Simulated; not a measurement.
**TiH3: a trial structure relaxed**

Aim: relax TiH3 from this start, Li3N type (P6/mmm, No. 191), and see where it ends.

Computed with an electronic-structure code (DFT PBE, scalar-relativistic, plane waves, PAW, unless a step's input says otherwise).

1 further run of the same task is left out (it didn't finish).

**1. The structure to begin with**

Symmetry: P6/mmm, No. 191, hexagonal system. Conventional cell: a = 3.347 Å, b = 3.347 Å, c = 3.532 Å, α = 90.00°, β = 90.00°, γ = 120.00°. Around Ti (site symmetry 6/mmm) lie 8 H at 1.77 to 1.93 Å. H (site symmetry 6/mmm) has 2 Ti at 1.77 Å as nearest neighbours. H (site symmetry -6m2) is surrounded by 3 Ti at 1.93 Å and 3 H at 1.93 Å.

Structure file:

```cif
data_structure
_symmetry_space_group_name_H-M 'P 1'
_symmetry_Int_Tables_number 1
_cell_length_a 3.3469
_cell_length_b 3.3469
_cell_length_c 3.5323
_cell_angle_alpha 90.000
_cell_angle_beta 90.000
_cell_angle_gamma 120.000
_cell_volume 34.27
loop_
_atom_site_label
_atom_site_type_symbol
_atom_site_fract_x
_atom_site_fract_y
_atom_site_fract_z
_atom_site_occupancy
Ti1 Ti 0.00000 0.00000 0.00000 1
H1 H 0.00000 0.00000 0.50000 1
H2 H 0.33333 0.66667 0.00000 1
H3 H 0.66667 0.33333 0.00000 1
```

This is candidate A: Li3N type (P6/mmm, No. 191).

**2. Probe: one point at the start (candidate A)**

input.yaml

```yaml
crystal:
  lattice:
    - [3.3468742296, 0.0, 0.0]
    - [-1.6734371148, 2.8984781062, 0.0]
    - [0.0, 0.0, 3.5322784406]
  atoms:
    - { symbol: Ti, position: [0.0, 0.0, 0.0] }
    - { symbol: H, position: [0.0, 0.0, 0.5] }
    - { symbol: H, position: [0.3333333333, 0.6666666667, 0.0] }
    - { symbol: H, position: [0.6666666667, 0.3333333333, 0.0] }
basis:
  ecutwfc: 420
kpoints:
  mp_grid: { grid: [6, 6, 6] }
hamiltonian:
  xc: pbe
scf:
  occupations: { method: gaussian, width: 0.1 }
  lower_state_search: "off"
output:
  forces: true
  stress: true
  eigenvalues: true
```

Run with:

```sh
$ dft run input.yaml --threads 1 --pin off --max-ram 2560MiB --backend cpu --events-out ev --progress --plain --runs-dir out
```

Log, cut to the lines that bear on the results:

```text
Warning: RAYON_NUM_THREADS=1 ignored (pool sized by the plan → 1); use --threads N
[...]
Pseudopotentials: kind: paw
Pseudopotential: Ti, paw, valence charge 12, recommended cutoff 420 eV (normal), Ti.paw
Pseudopotential: H, paw, valence charge 1, recommended cutoff 420 eV (normal), H.paw
Functional definition: PBE
[...]
Crystal: 4 atoms, lattice volume = 34.266 Å³
Basis set: ecut = 420 eV, 647 PW (Γ), exchange–correlation on 48×48×48 points (8 copies of the dense FFT grid, shifted against one another)
Bands: 12, of which v1, the nominal top of the filled ones, is band 8 counted from 1 (7 counted from 0)
Symmetry: 24 space group operations
Space group: P6/mmm (ITA 191), of the structure as read, at distance tolerance 3.2e-5 Å
[...]
Free energy (F): -2547.674441 eV
[...]
E sigma→0 (E₀):  -2547.668872 eV
Entropy (-TS):   -0.011139 eV (-2.785 meV/atom)
Fermi energy:    6.515968 eV
[...]
--- Forces (eV/Å), atoms counted from 1 ---
  atom   1  Ti     0.00000000    -0.00000000     0.00000000
  atom   2  H      0.00000000     0.00000000     0.00000000
  atom   3  H     -0.00000000     0.00000000     0.00000000
  atom   4  H     -0.00000000     0.00000000     0.00000000
[...]
--- Stress (GPa, compression-positive) ---
       -8.302991       0.000000       0.000000
       -0.000000      -8.302991       0.000000
        0.000000       0.000000       3.631387
  P = ⅓ Tr σ = -4.3249 GPa (-43.249 kbar)
--- Band table (eV; the first three rows and the last of 28) ---
  k-point 0: bands = ["-51.1607", "-27.3623", "-27.3303", "-27.3303", "-2.5876", "1.4441", "6.2655", "6.2655", "7.9459", "7.9459", "8.0723", "12.8912"]
[...]
```

It took 0.79 s on 1 thread of Intel Xeon Platinum 8488C (Sapphire Rapids), shared host; peak memory 0.32 GiB.

From the probe: pressure -4.3 GPa, largest force 0.00 eV/Å, gap on this mesh none (metal). Stress or forces are large, so a loose relaxation on a coarse mesh comes first.

**3. A loose first relaxation (candidate A)**

input.yaml: that of step 2 with these lines changed.

```diff
@@ -23 +23,6 @@
   eigenvalues: true
+relax:
+  adjacent_minimum: "off"
+  f_tol: 0.04
+  max_steps: 70
+  cell: { stress_tol: 0.4 }
```

Run with:

```sh
$ dft run input.yaml --threads 1 --pin off --max-ram 2560MiB --backend cpu --events-out ev --progress --plain --runs-dir out
```

Log:

```text
Warning: RAYON_NUM_THREADS=1 ignored (pool sized by the plan → 1); use --threads N
Engine: dft, x86_64-unknown-linux-gnu
Pseudopotentials: kind: paw
Pseudopotential: Ti, paw, valence charge 12, recommended cutoff 420 eV (normal), Ti.paw
Pseudopotential: H, paw, valence charge 1, recommended cutoff 420 eV (normal), H.paw
Functional definition: PBE
  parameter kappa = 0.804
  parameter beta = 0.06672455060314922
  exchange = pbe_x(kappa = kappa, mu = beta*pi^2/3)
  correlation = pbe_c(beta = beta)
Crystal: 4 atoms, lattice volume = 34.266 Å³
Basis set: ecut = 420 eV, 647 PW (Γ), exchange–correlation on 48×48×48 points (8 copies of the dense FFT grid, shifted against one another)
Bands: 12, of which v1, the nominal top of the filled ones, is band 8 counted from 1 (7 counted from 0)
Symmetry: 24 space group operations
Space group: P6/mmm (ITA 191), of the structure as read, at distance tolerance 3.2e-5 Å
k-points: 28 of 216
Non-local potential: Ti, projectors of the file, l = 0: 3, l = 1: 2, l = 2: 3, l = 3: 1
Non-local potential: H, projectors of the file, l = 0: 2, l = 1: 1
PAW form: soft (Blöchl's): semilocal exchange-correlation on the pseudo side does not see the compensation charge
PAW one-centre angular grid: Ti, 590 points (default); XC on 64 Gauss nodes
PAW one-centre angular grid: H, 110 points (default); XC on 64 Gauss nodes
Initial density: superposition of atomic densities (neutral atoms: chi_scale 0, normalization atom), corrected by the library's trained network
Initial wavefunctions: pseudopotential atomic-orbital guess
Functional: x = pbe(κ = 0.804, μ = 0.2195149727645171), c = pbe(β = 0.06672455060314922)
SCF iter   1: F=—  HF=-2547.709430 eV  |F-HF|=—  |Δ(HF+E_count)|=         —  Δρ=1.75e-2  dr2=1.40e-1  ethr=1.77e-3  ⟨swp⟩=4.2  Hψ=1715  notcnv=0
preconditioner: auto → none  [metal: Δε(μ)=0.087 eV  Ē_g=6.090 eV  σ=0.100 eV  W_gap=0.46  n_scr=8 (ndim 8)  ℏωp=16.8 eV  f_vac=0.000  D(μ)=2.86/eV (n_scr^D=28)  sad-step TF]
SCF iter   2: F=—  HF=-2547.690615 eV  |F-HF|=—  |Δ(HF+E_count)|=   1.88e-2  Δρ=1.15e-2  dr2=6.48e-2  ethr=9.31e-4  ⟨swp⟩=2.0  Hψ=639  notcnv=0  defer=1
SCF iter   3: F=—  HF=-2547.674573 eV  |F-HF|=—  |Δ(HF+E_count)|=   1.60e-2  Δρ=1.65e-3  dr2=9.55e-4  ethr=4.32e-4  ⟨swp⟩=2.1  Hψ=487  notcnv=0  defer=1
SCF iter   4: F=—  HF=-2547.674457 eV  |F-HF|=—  |Δ(HF+E_count)|=   1.16e-4  Δρ=2.56e-4  dr2=1.15e-5  ethr=6.37e-6  ⟨swp⟩=2.4  Hψ=479  notcnv=0  defer=1
SCF iter   5: F=—  HF=-2547.674441 eV  |F-HF|=—  |Δ(HF+E_count)|=   1.56e-5  Δρ=3.56e-5  dr2=1.93e-7  ethr=7.65e-8  ⟨swp⟩=2.0  Hψ=446  notcnv=0  defer=1
SCF iter   6: F=-2547.674441 eV  HF=-2547.674441 eV  |F-HF|=5.80e-10  |Δ(HF+E_count)|=   3.05e-7  Δρ=6.85e-6  dr2=1.14e-8  ethr=6.67e-10  ⟨swp⟩=5.3  Hψ=1414  notcnv=0
SCF 1 converged in 6 iterations: F = -2547.674441 eV  dr2 = 1.14e-8
relax step   1: F+E_penalty+E_count = -2547.67444132 eV  Δ(F+E_penalty+E_count) = +0.000e0 eV  max|allowed force component| = 1.446e-19 eV/Å  Δτ_max = 0.0000 Å  P = -4.325 GPa  Ω = 34.266 Å³  (6 SCF iters, dr2 threshold 1.00e-7 eV, accepted)
Crystal: 4 atoms, lattice volume = 31.926 Å³
Basis set: ecut = 420 eV, 611 PW (Γ), exchange–correlation on 48×48×48 points (8 copies of the dense FFT grid, shifted against one another)
Initial density: handed on by an earlier stage of this run
Initial wavefunctions: those handed on with the density
iter 1 solved again at ethr=2.45e-4 eV; its pass at ethr=3.10e-3 eV (dr2=3.68e-2 eV) is discarded
SCF iter   1: F=—  HF=-2547.754706 eV  |F-HF|=—  |Δ(HF+E_count)|=         —  Δρ=1.11e-2  dr2=3.71e-2  ethr=2.45e-4  ⟨swp⟩=1.0  Hψ=2226  notcnv=0
preconditioner: auto → none  [metal: Δε(μ)=0.092 eV  Ē_g=6.802 eV  σ=0.100 eV  W_gap=0.48  n_scr=8 (ndim 8)  ℏωp=17.4 eV  f_vac=0.000  D(μ)=1.92/eV (n_scr^D=20)]
SCF iter   2: F=—  HF=-2547.743671 eV  |F-HF|=—  |Δ(HF+E_count)|=   1.10e-2  Δρ=4.60e-3  dr2=5.79e-3  ethr=2.45e-4  ⟨swp⟩=2.1  Hψ=428  notcnv=0
SCF iter   3: F=—  HF=-2547.742120 eV  |F-HF|=—  |Δ(HF+E_count)|=   1.55e-3  Δρ=4.14e-4  dr2=3.41e-5  ethr=3.86e-5  ⟨swp⟩=1.8  Hψ=452  notcnv=0
SCF iter   4: F=—  HF=-2547.742118 eV  |F-HF|=—  |Δ(HF+E_count)|=   2.20e-6  Δρ=5.67e-5  dr2=4.47e-7  ethr=2.27e-7  ⟨swp⟩=2.5  Hψ=614  notcnv=0
iter 5 did not close the SCF: its close was put off for the readings that it lacked (scf_convergence_deferred on its scf_iter line)
SCF iter   5: F=-2547.742118 eV  HF=-2547.742118 eV  |F-HF|=1.51e-9  |Δ(HF+E_count)|=   4.10e-7  Δρ=7.51e-6  dr2=8.83e-9  ethr=2.98e-9  ⟨swp⟩=2.0  Hψ=437  notcnv=0
SCF iter   6: F=-2547.742118 eV  HF=-2547.742118 eV  |F-HF|=2.68e-11  |Δ(HF+E_count)|=   4.30e-9  Δρ=8.51e-7  dr2=1.09e-10  ethr=5.89e-11  ⟨swp⟩=2.1  Hψ=987  notcnv=0
SCF 2 converged in 6 iterations: F = -2547.742118 eV  dr2 = 1.09e-10
relax step   2: F+E_penalty+E_count = -2547.74211815 eV  Δ(F+E_penalty+E_count) = -6.768e-2 eV  max|allowed force component| = 1.446e-19 eV/Å  Δτ_max = 0.0000 Å  P = +2.223 GPa  Ω = 31.926 Å³  energy of the carried Pulay correction = +2.690e-3 eV  (6 SCF iters, dr2 threshold 4.00e-7 eV, accepted)
Crystal: 4 atoms, lattice volume = 32.754 Å³
Basis set: ecut = 420 eV, 649 PW (Γ), exchange–correlation on 48×48×48 points (8 copies of the dense FFT grid, shifted against one another)
iter 1 solved again at ethr=2.27e-5 eV; its pass at ethr=3.10e-3 eV (dr2=3.41e-3 eV) is discarded
SCF iter   1: F=—  HF=-2547.747368 eV  |F-HF|=—  |Δ(HF+E_count)|=         —  Δρ=3.42e-3  dr2=3.61e-3  ethr=2.27e-5  ⟨swp⟩=1.1  Hψ=2102  notcnv=0
preconditioner: auto → none  [metal: Δε(μ)=0.053 eV  Ē_g=6.562 eV  σ=0.100 eV  W_gap=0.29  n_scr=8 (ndim 8)  ℏωp=17.2 eV  f_vac=0.000  D(μ)=2.01/eV (n_scr^D=20)]
SCF iter   2: F=—  HF=-2547.746448 eV  |F-HF|=—  |Δ(HF+E_count)|=   9.20e-4  Δρ=1.44e-3  dr2=6.28e-4  ethr=2.27e-5  ⟨swp⟩=1.5  Hψ=378  notcnv=0
SCF iter   3: F=—  HF=-2547.746265 eV  |F-HF|=—  |Δ(HF+E_count)|=   1.82e-4  Δρ=8.18e-5  dr2=1.16e-6  ethr=4.19e-6  ⟨swp⟩=2.0  Hψ=419  notcnv=0
SCF iter   4: F=—  HF=-2547.746255 eV  |F-HF|=—  |Δ(HF+E_count)|=   1.06e-5  Δρ=1.77e-5  dr2=3.39e-8  ethr=7.73e-9  ⟨swp⟩=2.0  Hψ=503  notcnv=0
iter 5 did not close the SCF: its close was put off for the readings that it lacked (scf_convergence_deferred on its scf_iter line)
SCF iter   5: F=-2547.746255 eV  HF=-2547.746255 eV  |F-HF|=6.03e-10  |Δ(HF+E_count)|=   3.92e-8  Δρ=1.92e-6  dr2=7.94e-10  ethr=2.26e-10  ⟨swp⟩=2.2  Hψ=471  notcnv=0
SCF iter   6: F=-2547.746255 eV  HF=-2547.746255 eV  |F-HF|=1.27e-11  |Δ(HF+E_count)|=  3.20e-10  Δρ=2.94e-7  dr2=2.58e-11  ethr=5.30e-12  ⟨swp⟩=1.0  Hψ=977  notcnv=0
SCF 3 converged in 6 iterations: F = -2547.746255 eV  dr2 = 2.58e-11
relax step   3: F+E_penalty+E_count = -2547.74625474 eV  Δ(F+E_penalty+E_count) = -4.137e-3 eV  max|allowed force component| = 1.301e-18 eV/Å  Δτ_max = 0.0000 Å  P = -0.341 GPa  Ω = 32.754 Å³  energy of the carried Pulay correction = +1.706e-3 eV  (6 SCF iters, dr2 threshold 4.00e-7 eV, accepted)
Crystal: 4 atoms, lattice volume = 32.643 Å³
iter 1 solved again at ethr=3.94e-7 eV; its pass at ethr=3.10e-3 eV (dr2=5.91e-5 eV) is discarded
SCF iter   1: F=—  HF=-2547.746566 eV  |F-HF|=—  |Δ(HF+E_count)|=         —  Δρ=4.60e-4  dr2=6.54e-5  ethr=3.94e-7  ⟨swp⟩=2.0  Hψ=2076  notcnv=0
preconditioner: auto → none  [metal: Δε(μ)=0.058 eV  Ē_g=6.613 eV  σ=0.100 eV  W_gap=0.32  n_scr=8 (ndim 8)  ℏωp=17.2 eV  f_vac=0.000  D(μ)=1.99/eV (n_scr^D=20)]
SCF iter   2: F=—  HF=-2547.746537 eV  |F-HF|=—  |Δ(HF+E_count)|=   2.92e-5  Δρ=1.90e-4  dr2=1.08e-5  ethr=3.94e-7  ⟨swp⟩=1.8  Hψ=398  notcnv=0
iter 3 did not close the SCF: its close was put off for the readings that it lacked (scf_convergence_deferred on its scf_iter line)
SCF iter   3: F=-2547.746534 eV  HF=-2547.746534 eV  |F-HF|=1.77e-8  |Δ(HF+E_count)|=   3.23e-6  Δρ=1.42e-5  dr2=5.15e-8  ethr=7.18e-8  ⟨swp⟩=2.0  Hψ=422  notcnv=0
iter 4 did not close the SCF: its close was put off for the readings that it lacked (scf_convergence_deferred on its scf_iter line)
SCF iter   4: F=-2547.746534 eV  HF=-2547.746534 eV  |F-HF|=7.07e-10  |Δ(HF+E_count)|=   2.10e-9  Δρ=2.81e-6  dr2=9.07e-10  ethr=3.43e-10  ⟨swp⟩=2.2  Hψ=474  notcnv=0
iter 5 did not close the SCF: its close was put off for the readings that it lacked (scf_convergence_deferred on its scf_iter line)
SCF iter   5: F=-2547.746534 eV  HF=-2547.746534 eV  |F-HF|=1.68e-11  |Δ(HF+E_count)|=  8.52e-10  Δρ=3.93e-7  dr2=3.57e-11  ethr=6.05e-12  ⟨swp⟩=2.6  Hψ=533  notcnv=0
SCF iter   6: F=-2547.746534 eV  HF=-2547.746534 eV  |F-HF|=9.09e-13  |Δ(HF+E_count)|=  5.46e-12  Δρ=5.15e-8  dr2=5.39e-13  ethr=1.00e-12  ⟨swp⟩=1.0  Hψ=804  notcnv=0
SCF 4 converged in 6 iterations: F = -2547.746534 eV  dr2 = 5.39e-13
relax step   4: F+E_penalty+E_count = -2547.74653382 eV  Δ(F+E_penalty+E_count) = -2.791e-4 eV  max|allowed force component| = 7.228e-19 eV/Å  Δτ_max = 0.0000 Å  P = -0.012 GPa  Ω = 32.643 Å³  energy of the carried Pulay correction = +1.836e-3 eV  (6 SCF iters, dr2 threshold 4.00e-7 eV, accepted)
Basis set: ecut = 420 eV, 649 PW (Γ), exchange–correlation on 48×48×50 points (8 copies of the dense FFT grid, shifted against one another)
Initial wavefunctions: pseudopotential atomic-orbital guess (no wavefunctions were taken with the density)
iter 1 solved again at ethr=1.08e-8 eV; its pass at ethr=3.10e-3 eV (dr2=1.62e-6 eV) is discarded
SCF iter   1: F=—  HF=-2547.744932 eV  |F-HF|=—  |Δ(HF+E_count)|=         —  Δρ=2.48e-4  dr2=1.36e-6  ethr=1.08e-8  ⟨swp⟩=2.4  Hψ=2650  notcnv=0
preconditioner: auto → none  [metal: Δε(μ)=0.058 eV  Ē_g=6.609 eV  σ=0.100 eV  W_gap=0.32  n_scr=8 (ndim 8)  ℏωp=17.2 eV  f_vac=0.000  D(μ)=1.99/eV (n_scr^D=20)]
SCF iter   2: F=—  HF=-2547.745022 eV  |F-HF|=—  |Δ(HF+E_count)|=   9.03e-5  Δρ=1.25e-4  dr2=3.43e-7  ethr=9.07e-9  ⟨swp⟩=2.1  Hψ=454  notcnv=0
iter 3 did not close the SCF: its close was put off for the readings that it lacked (scf_convergence_deferred on its scf_iter line)
SCF iter   3: F=-2547.745053 eV  HF=-2547.745053 eV  |F-HF|=1.73e-8  |Δ(HF+E_count)|=   3.10e-5  Δρ=4.33e-6  dr2=1.49e-9  ethr=2.28e-9  ⟨swp⟩=2.0  Hψ=437  notcnv=0
iter 4 did not close the SCF: its close was put off for the readings that it lacked (scf_convergence_deferred on its scf_iter line)
SCF iter   4: F=-2547.745053 eV  HF=-2547.745053 eV  |F-HF|=2.81e-10  |Δ(HF+E_count)|=   1.80e-8  Δρ=1.03e-6  dr2=1.08e-10  ethr=9.97e-12  ⟨swp⟩=2.1  Hψ=533  notcnv=0
iter 5 did not close the SCF: its close was put off for the readings that it lacked (scf_convergence_deferred on its scf_iter line)
SCF iter   5: F=-2547.745053 eV  HF=-2547.745053 eV  |F-HF|=9.09e-13  |Δ(HF+E_count)|=  3.17e-10  Δρ=1.35e-7  dr2=3.78e-12  ethr=1.00e-12  ⟨swp⟩=2.0  Hψ=437  notcnv=0
SCF iter   6: F=-2547.745053 eV  HF=-2547.745053 eV  |F-HF|=4.55e-13  |Δ(HF+E_count)|=  1.82e-12  Δρ=2.60e-8  dr2=1.37e-13  ethr=1.00e-12  ⟨swp⟩=1.1  Hψ=787  notcnv=0
SCF 5 converged in 6 iterations: F = -2547.745053 eV  dr2 = 1.37e-13
relax step   5: F+E_penalty+E_count = -2547.74505321 eV  Δ(F+E_penalty+E_count) = +1.481e-3 eV  max|allowed force component| = 4.337e-19 eV/Å  Δτ_max = 0.0000 Å  P = -0.043 GPa  Ω = 32.643 Å³  stress off target by 7.03e-2 GPa  SCF on the basis re-selected at this cell (its energy is not comparable with the rows above)  (6 SCF iters)
basis re-selected at this cell: Δ(F+E_penalty+E_count) = +1.481e-3 eV, ΔP = -0.031 GPa vs the last step (what re-selecting the basis moved, of the pressure what is left beyond the Pulay correction that the steps carried, after the strain that the cell walked since its last selection, with what the two solves' SCF thresholds leave and, on support functions, any second-order correction that the steps lacked; it is no measure of the basis error at this ecutwfc). The dense FFT grid was sized anew with the basis: this SCF ran on 24×24×25 points, the steps before it on 24×24×24, so part of this shift can come from that change (see relax.cell in the input reference). This SCF's stress stands 7.03e-2 GPa from its target on what of the cell is left free (relax.cell.stress_tol is 4.00e-1 GPa) and its largest allowed force component is 4.34e-19 eV/Å (relax.f_tol is 4.00e-2 eV/Å): within both
SCF converged after 6 iterations
Free energy (F): -2547.745053 eV
Harris-Foulkes:  -2547.745053 eV  (|F-HF|=4.55e-13)
Internal energy: -2547.735109 eV  (E = F + TS)
E sigma→0 (E₀):  -2547.740081 eV
Entropy (-TS):   -0.009944 eV (-2.486 meV/atom)
Fermi energy:    6.934332 eV
--- Per-component energies (eV) ---
  E_band       = -243.111224
  E_kinetic    = 313.740883
  E_local      = -1179.582487  (includes V_loc(G=0)·N_el)
  E_nonlocal   = 11.131226
  E_hartree    = 470.436896
  E_xc         = -125.018657
  E_vxc        = -157.612185  (∫ρ·V_xc dr)
  E_paw        = -1048.472446  (= ΣΔE_a)
  E_vpaw       = -171.658978  (= ΣTr[D̂ρ^β])
  E_aug_tail   = -0.003466  (compensation charges beyond the density's cutoff)
  E_ewald      = -989.967058
  E_smearing   = -0.009944  (= −TS)
  E_closure    = -0.000000  (closes the sum)
  Σ components = -2547.745053   (vs F -2547.745053, Δ=0.00e0)
--- Forces (eV/Å), atoms counted from 1 ---
  atom   1  Ti     0.00000000     0.00000000     0.00000000
  atom   2  H     -0.00000000     0.00000000     0.00000000
  atom   3  H      0.00000000     0.00000000     0.00000000
  atom   4  H     -0.00000000    -0.00000000     0.00000000
  max |Σ_I F_I| component: 7.23e-20 eV/Å
--- Stress (GPa, compression-positive) ---
       -0.070264      -0.000000       0.000000
        0.000000      -0.070264       0.000000
        0.000000       0.000000       0.012615
  P = ⅓ Tr σ = -0.0426 GPa (-0.426 kbar)
--- Band table (eV; the first three rows and the last of 28) ---
  k-point 0: bands = ["-50.5931", "-26.7961", "-26.7503", "-26.7503", "-2.5143", "1.8911", "6.6896", "6.6896", "8.5548", "8.5548", "8.7643", "12.7529"]
  k-point 1: bands = ["-50.5922", "-26.8132", "-26.7496", "-26.7496", "-2.3405", "2.0464", "6.7097", "6.7097", "8.4593", "8.4593", "8.8032", "10.9068"]
  k-point 2: bands = ["-50.5903", "-26.8474", "-26.7482", "-26.7482", "-1.9694", "2.3830", "6.7507", "6.7507", "8.2778", "8.2778", "8.8856", "9.1540"]
  k-point 27: bands = ["-50.5597", "-26.9087", "-26.9087", "-26.8348", "2.0581", "2.0581", "5.0065", "6.4037", "6.4037", "8.1525", "10.5850", "10.5850"]
--- Relaxed structure (4 steps of the walk, 4 accepted, 1 SCFs on fresh bases) ---
  F+E_penalty+E_count = -2547.74505321 eV   max|allowed force component| = 4.337e-19 eV/Å   (the final SCF, on the basis selected at the relaxed cell)
  cell:  # Å, volume = 32.6429 Å³
    - [3.2353653043879946, -6.615111584774214e-35, 0.0]
    - [-1.6176826521939973, 2.8019085441227767, 0.0]
    - [0.0, 0.0, 3.6009035885564096]
  atoms:
    - { symbol: Ti, position: [7.548456957334632e-35, 2.756481060426012e-34, 0.0] }
    - { symbol: H, position: [-1.087336863057868e-35, 1.0053455719444527e-34, 0.49999999999999994] }
    - { symbol: H, position: [0.33333333333333326, 0.6666666666666666, 0.0] }
    - { symbol: H, position: [0.6666666666666666, 0.3333333333333333, 0.0] }
```

Run time: 6.2 s. Hardware: 1 thread of Intel Xeon Platinum 8488C (Sapphire Rapids), shared host; peak memory 0.34 GiB.

Relaxation path:

| step | E - E(step 1) (eV/cell) | largest force component (eV/Å) | pressure (GPa) | volume (Å³) |
| --- | --- | --- | --- | --- |
| 1 | 0.0000 | 0.0000 | -4.32 | 34.27 |
| 2 | -0.0677 | 0.0000 | 2.22 | 31.93 |
| 3 | -0.0718 | 0.0000 | -0.34 | 32.75 |
| 4 | -0.0721 | 0.0000 | -0.01 | 32.64 |
| 5 | -0.0706 | 0.0000 | -0.04 | 32.64 |

Step 1 is the start. Step 5 repeats the geometry before it on a plane-wave basis chosen anew for that cell, so its energy need not be comparable with the rows above.

|  | before | after | change |
| --- | --- | --- | --- |
| a (Å) | 3.347 | 3.235 | -3.3 % |
| b (Å) | 3.347 | 3.235 | -3.3 % |
| c (Å) | 3.532 | 3.601 | +1.9 % |
| volume (Å³/atom) | 8.57 | 8.16 | -4.7 % |
| shortest distance (Å) | 1.766 | 1.800 | +1.9 % |
| space group (0.01 Å) | P6/mmm | P6/mmm | same |

Forces and stress were held to the start's 24 operations: a distortion of lower symmetry was not tested.

**4. Full relaxation (candidate A)**

input.yaml

```yaml
crystal:
  lattice:
    - [3.2353653044, 0.0, 0.0]
    - [-1.6176826522, 2.8019085441, 0.0]
    - [0.0, 0.0, 3.6009035886]
  atoms:
    - { symbol: Ti, position: [0.0, 0.0, 0.0] }
    - { symbol: H, position: [0.0, 0.0, 0.5] }
    - { symbol: H, position: [0.3333333333, 0.6666666667, 0.0] }
    - { symbol: H, position: [0.6666666667, 0.3333333333, 0.0] }
basis:
  ecutwfc: 420
kpoints:
  mp_grid: { grid: [18, 18, 14] }
hamiltonian:
  xc: pbe
scf:
  occupations: { method: gaussian, width: 0.1 }
output:
  forces: true
  stress: true
  eigenvalues: true
relax:
  adjacent_minimum: "off"
  f_tol: 0.01
  max_steps: 80
  cell: { stress_tol: 0.05 }
```

Run with:

```sh
$ dft run input.yaml --threads 1 --pin off --max-ram 2560MiB --backend cpu --events-out ev --progress --plain --runs-dir out
```

Log, cut to the lines that bear on the results:

```text
Warning: RAYON_NUM_THREADS=1 ignored (pool sized by the plan → 1); use --threads N
[...]
Pseudopotentials: kind: paw
Pseudopotential: Ti, paw, valence charge 12, recommended cutoff 420 eV (normal), Ti.paw
Pseudopotential: H, paw, valence charge 1, recommended cutoff 420 eV (normal), H.paw
Functional definition: PBE
[...]
Crystal: 4 atoms, lattice volume = 32.643 Å³
[...]
    - [3.2374011709452253, 0.0, -3.899397846262653e-34]
    - [-1.6187005854726126, 2.803671656280053, -2.2597713633962544e-20]
    - [-4.339959904674009e-34, -2.904170026875227e-20, 3.5970681993214413]
  atoms:
    - { symbol: Ti, position: [-1.1635060941321106e-36, -2.327012188264221e-36, 2.263919769706678e-72] }
    - { symbol: H, position: [3.76158192263132e-37, 7.52316384526264e-37, 0.5] }
    - { symbol: H, position: [0.33333333333333337, 0.6666666666666669, -1.0005807914199311e-34] }
    - { symbol: H, position: [0.6666666666666667, 0.33333333333333337, 9.930576275746685e-35] }
```

Wall time 19 s (1 thread of Intel Xeon Platinum 8488C (Sapphire Rapids), shared host); peak memory 0.46 GiB.

Step by step:

```
step  E - E(step 1) (eV/cell)  largest force component (eV/Å)  pressure (GPa)  volume (Å³)
   1                   0.0000                          0.0000            0.03        32.64
   2                   0.0000                          0.0000           -0.01        32.65
   3                   0.0000                          0.0000           -0.01        32.65
```

Step 1 is the start. Step 3 repeats the geometry before it on a plane-wave basis chosen anew for that cell, so its energy need not be comparable with the rows above.

|  | before | after | change |
| --- | --- | --- | --- |
| a (Å) | 3.235 | 3.237 | +0.1 % |
| b (Å) | 3.235 | 3.237 | +0.1 % |
| c (Å) | 3.601 | 3.597 | -0.1 % |
| volume (Å³/atom) | 8.16 | 8.16 | 0.0 % |
| shortest distance (Å) | 1.800 | 1.799 | -0.1 % |
| space group (0.01 Å) | P6/mmm | P6/mmm | same |

The run keeps the 24 symmetry operations of the start, so it could not have lowered the symmetry.

(Continued in part 2 of 4.)
